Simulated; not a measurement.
# CuNiSe2: the cost of one run

Computed with an electronic-structure code (DFT LDA+U (U = 4 eV, J = 0.5 eV on Cu d, Ni d), plane waves, PAW, unless a step's input says otherwise).

3 further runs of the same task are left out: 3 that didn't finish. Runs told in other sessions of the task aren't counted.

## (1) Starting point

It takes space group R-3m (No. 166, trigonal). Conventional cell: a = 3.689 Å, b = 3.689 Å, c = 20.089 Å, α = 90.00°, β = 90.00°, γ = 120.00°. Around Cu (site symmetry -3m) lie 6 Se at 2.93 Å. Around Ni (site symmetry -3m) lie 6 Se at 2.52 Å. Around Se (site symmetry 3m) lie 3 Ni at 2.52 Å and 3 Cu at 2.93 Å.

As a file:

```
Cu Ni Se
1.0
     1.84453    1.06494    6.69634
    -1.84453   -1.06494   13.39267
     0.00000   -4.25975   13.39267
Cu Ni Se
2 2 4
Direct
  0.50000 0.50000 0.00000
  0.50000 0.50000 0.50000
  0.00000 0.00000 0.00000
  0.00000 0.00000 0.50000
  0.26670 0.26670 0.00000
  0.73330 0.73330 0.00000
  0.26670 0.26670 0.50000
  0.73330 0.73330 0.50000
```

Magnetic order typed: antiferromagnetic, doubled cell 0 1/2 1/2.

An earlier series on this cell reached its lowest free state from «natural orbitals of the symmetric run, filled by rank», perhaps among other starts.

## (2) Random orbitals: drawn by pairs, first filling

File input.yaml:

```yaml
crystal:
  lattice:
    - [1.84452658, 1.06493792, 6.69633536]
    - [-1.84452658, -1.06493792, 13.39267072]
    - [0.0, -4.25975168, 13.39267072]
  atoms:
    - { symbol: Cu, position: [0.5, 0.5, 0.0], spin: 1.0 }
    - { symbol: Ni, position: [0.0, 0.0, 0.0], spin: 2.0 }
    - { symbol: Se, position: [0.2667, 0.2667, 0.0] }
    - { symbol: Se, position: [0.7333, 0.7333, 0.0] }
    - { symbol: Cu, position: [0.5, 0.5, 0.5], spin: -1.0 }
    - { symbol: Ni, position: [0.0, 0.0, 0.5], spin: -2.0 }
    - { symbol: Se, position: [0.2667, 0.2667, 0.5] }
    - { symbol: Se, position: [0.7333, 0.7333, 0.5] }
basis:
  ecutwfc: 420
  ecutrho_ratio: 4
kpoints:
  mp_grid: { grid: [6, 6, 6] }
hamiltonian:
  xc: lda
  hubbard:
    sites:
      - { site: 0, l: d, u: 4.0, j: 0.5, starting_ns: [{ spin: up, occupation_matrix: s0up }, { spin: down, occupation_matrix: s0down }] }
      - { site: 1, l: d, u: 4.0, j: 0.5, starting_ns: [{ spin: up, occupation_matrix: s1up }, { spin: down, occupation_matrix: s1down }] }
      - { site: 4, l: d, u: 4.0, j: 0.5, starting_ns: [{ spin: up, occupation_matrix: s4up }, { spin: down, occupation_matrix: s4down }] }
      - { site: 5, l: d, u: 4.0, j: 0.5, starting_ns: [{ spin: up, occupation_matrix: s5up }, { spin: down, occupation_matrix: s5down }] }
    occupation_matrices:
      s0up:
        matrix:
          - [0.97, 0.0, 0.0, 0.0, 0.0]
          - [0.0, 0.97, 0.0, 0.0, 0.0]
          - [0.0, 0.0, 0.97, 0.0, 0.0]
          - [0.0, 0.0, 0.0, 0.97, 0.0]
          - [0.0, 0.0, 0.0, 0.0, 0.97]
      s0down:
        matrix:
          - [0.97, 0.0, 0.0, 0.0, 0.0]
          - [0.0, 0.97, 0.0, 0.0, 0.0]
          - [0.0, 0.0, 0.97, 0.0, 0.0]
          - [0.0, 0.0, 0.0, 0.97, 0.0]
          - [0.0, 0.0, 0.0, 0.0, 0.02]
      s1up:
        matrix:
          - [0.97, 0.0, 0.0, 0.0, 0.0]
          - [0.0, 0.97, 0.0, 0.0, 0.0]
          - [0.0, 0.0, 0.97, 0.0, 0.0]
          - [0.0, 0.0, 0.0, 0.97, 0.0]
          - [0.0, 0.0, 0.0, 0.0, 0.97]
      s1down:
        matrix:
          - [0.97, 0.0, 0.0, 0.0, 0.0]
          - [0.0, 0.97, 0.0, 0.0, 0.0]
          - [0.0, 0.0, 0.02, 0.0, 0.0]
          - [0.0, 0.0, 0.0, 0.97, 0.0]
          - [0.0, 0.0, 0.0, 0.0, 0.02]
      s4up:
        matrix:
          - [0.97, 0.0, 0.0, 0.0, 0.0]
          - [0.0, 0.97, 0.0, 0.0, 0.0]
          - [0.0, 0.0, 0.02, 0.0, 0.0]
          - [0.0, 0.0, 0.0, 0.97, 0.0]
          - [0.0, 0.0, 0.0, 0.0, 0.97]
      s4down:
        matrix:
          - [0.97, 0.0, 0.0, 0.0, 0.0]
          - [0.0, 0.97, 0.0, 0.0, 0.0]
          - [0.0, 0.0, 0.97, 0.0, 0.0]
          - [0.0, 0.0, 0.0, 0.97, 0.0]
          - [0.0, 0.0, 0.0, 0.0, 0.97]
      s5up:
        matrix:
          - [0.97, 0.0, 0.0, 0.0, 0.0]
          - [0.0, 0.73413, 0.0, -0.41042, 0.0]
          - [0.0, 0.0, 0.73413, 0.0, 0.41042]
          - [0.0, -0.41042, 0.0, 0.25587, 0.0]
          - [0.0, 0.0, 0.41042, 0.0, 0.25587]
      s5down:
        matrix:
          - [0.97, 0.0, 0.0, 0.0, 0.0]
          - [0.0, 0.97, 0.0, 0.0, 0.0]
          - [0.0, 0.0, 0.97, 0.0, 0.0]
          - [0.0, 0.0, 0.0, 0.97, 0.0]
          - [0.0, 0.0, 0.0, 0.0, 0.97]
    ns_hold: { iters: 12 }
scf:
  occupations: { method: gaussian, width: 0.05 }
  lower_state_search: "off"
  max_iter: 150
output:
  forces: true
  stress: true
  eigenvalues: true
  populations: true
  hubbard:
    sites:
      - { site: 0, l: d }
      - { site: 1, l: d }
      - { site: 4, l: d }
      - { site: 5, l: d }
magnetization:
  spin_polarized: true
```

The typed matrices put 0.97 on the chosen orbitals and 0.02 on the others, and are held for 12 cycles.

Launch:

```bash
dft run input.yaml --threads 4 --pin off --max-ram 6144MiB --backend cpu --events-out ev --progress --plain --runs-dir out
```

Q: Estimate wall time and peak memory on 4 threads of Arm Neoverse V1, shared host.

About 3 min, with a peak of 2.7 GiB.
